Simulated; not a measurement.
# WC4: what a guessed cell relaxes into, part 2 of 2

The task: take a trial cell of WC4 to zero force and stress.

DFT PBE, scalar-relativistic, plane waves, PAW. The steps go on from the part before.

## Step 4: Relaxation on the finer mesh

The end of the coarse run is made exact in the group found at a tolerance of 0.06 Å and reduced to its primitive cell.

input.yaml reads:

```yaml
crystal:
  lattice:
    - [-2.4098290496, 2.4098290496, 2.4098290496]
    - [2.4098290496, -2.4098290496, 2.4098290496]
    - [2.4098290496, 2.4098290496, -2.4098290496]
  atoms:
    - { symbol: W, position: [0.0, 0.0, 0.0] }
    - { symbol: C, position: [0.5, 0.5, 0.5] }
    - { symbol: C, position: [0.5, 0.0, 0.0] }
    - { symbol: C, position: [0.0, 0.0, 0.5] }
    - { symbol: C, position: [0.0, 0.5, 0.0] }
basis:
  ecutwfc: 420
kpoints:
  mp_grid: { grid: [12, 12, 12] }
hamiltonian:
  xc: pbe
scf:
  occupations: { method: gaussian, width: 0.1 }
output:
  forces: true
  stress: true
  eigenvalues: true
relax:
  adjacent_minimum: "off"
  f_tol: 0.01
  max_steps: 80
  cell: { stress_tol: 0.05 }
```

On the command line:

```console
$ dft run input.yaml --threads 1 --pin off --max-ram 2560MiB --backend cpu --events-out ev --progress --plain --runs-dir out
```

What it wrote, cut to the lines that bear on the results:

```text
Warning: RAYON_NUM_THREADS=1 ignored (pool sized by the plan → 1); use --threads N
[...]
Pseudopotentials: kind: paw
Pseudopotential: W, paw, valence charge 14, recommended cutoff 420 eV (normal), W.paw
Pseudopotential: C, paw, valence charge 4, recommended cutoff 420 eV (normal), C.paw
Functional definition: PBE
[...]
Crystal: 5 atoms, lattice volume = 55.978 Å³
Basis set: ecut = 420 eV, 1061 PW (Γ), exchange–correlation on 60×60×60 points (8 copies of the dense FFT grid, shifted against one another)
Bands: 20, of which v1, the nominal top of the filled ones, is band 15 counted from 1 (14 counted from 0)
Symmetry: 48 space group operations
Space group: Im-3m (ITA 229), of the structure as read, at distance tolerance 3.8e-5 Å
k-points: 72 of 1728
[...]
SCF iter   1: F=—  HF=-11375.951993 eV  |F-HF|=—  |Δ(HF+E_count)|=         —  Δρ=8.39e-3  dr2=5.58e-2  ethr=1.77e-3  ⟨swp⟩=4.9  Hψ=6828  notcnv=0
[...]
  k-point 0: bands = ["-63.7852", "-28.1771", "-28.1771", "-28.1771", "-4.0118", "0.8831", "0.8831", "0.8831", "7.1993", "7.1993", "7.1993", "7.3488", "7.3488", "7.3488", "9.6009", "9.6009", "13.1373", "13.1373", "13.1373", "13.4542"]
[...]
--- Relaxed structure (2 steps of the walk, 2 accepted, 1 SCFs on fresh bases) ---
  F+E_penalty+E_count = -11375.94438034 eV   max|allowed force component| = 2.230e-29 eV/Å   (the final SCF, on the basis selected at the relaxed cell)
  cell:  # Å, volume = 55.8798 Å³
    - [-2.408416142012731, 2.408416142012731, 2.408416142012731]
    - [2.408416142012731, -2.408416142012731, 2.408416142012731]
    - [2.408416142012731, 2.408416142012731, -2.408416142012731]
  atoms:
    - { symbol: W, position: [6.826480746025629e-36, -1.0489470414624744e-35, -6.659981215634759e-36] }
    - { symbol: C, position: [0.49999999999999994, 0.49999999999999994, 0.49999999999999994] }
    - { symbol: C, position: [0.49999999999999994, 0.0, 0.0] }
    - { symbol: C, position: [0.0, 0.0, 0.49999999999999994] }
    - { symbol: C, position: [0.0, 0.49999999999999994, 0.0] }
```

Run time: 11 s. Hardware: 1 thread of Arm Neoverse V2, shared host; peak memory 0.36 GiB.

Step by step:

| step | energy from step 1 (eV/cell) | largest force component (eV/Å) | pressure (GPa) | volume (Å³) |
| --- | --- | --- | --- | --- |
| 1 | 0.0000 | 0.0000 | -0.35 | 55.98 |
| 2 | -0.0003 | 0.0000 | 0.02 | 55.88 |
| 3 | -0.0001 | 0.0000 | 0.01 | 55.88 |

Step 1 is the start. Step 3 repeats the geometry before it on a plane-wave basis chosen anew for that cell, so its energy need not be comparable with the rows above.

Lengths and angles in the start's conventional setting:

|  | before | after | change |
| --- | --- | --- | --- |
| a (Å) | 4.820 | 4.817 | -0.1 % |
| b (Å) | 4.820 | 4.817 | -0.1 % |
| c (Å) | 4.820 | 4.817 | -0.1 % |
| volume (Å³/atom) | 11.20 | 11.18 | -0.2 % |
| shortest distance (Å) | 2.087 | 2.086 | -0.1 % |
| space group (0.01 Å) | Im-3m | Im-3m | same |

The run keeps the 48 symmetry operations of the start, so it could not have lowered the symmetry.

## Step 5: Summary of results

What follows sums up all 2 parts. Changes of volume or cell count from the first structure of part 1.

| quantity | value |
| --- | --- |
| symmetry at the end (tolerance 0.05 Å) | space group Im-3m (No. 229) |
| conventional cell | a = 4.817 Å, b = 4.817 Å, c = 4.817 Å, α = 90.00°, β = 90.00°, γ = 90.00° |
| volume | 11.18 Å³/atom |
| energy over the elements | +2.53 eV/atom |
| gap on the mesh | none (metal) |

**Reading.** The space group Im-3m (No. 229) is kept, and the volume per atom shrinks by 15.1 % from the first guess. The formation energy is positive, so the separate elements lie lower. No finished test with a distortion of lower symmetry is shown, so the end may be a saddle point. The runs treat W without spin-orbit coupling.
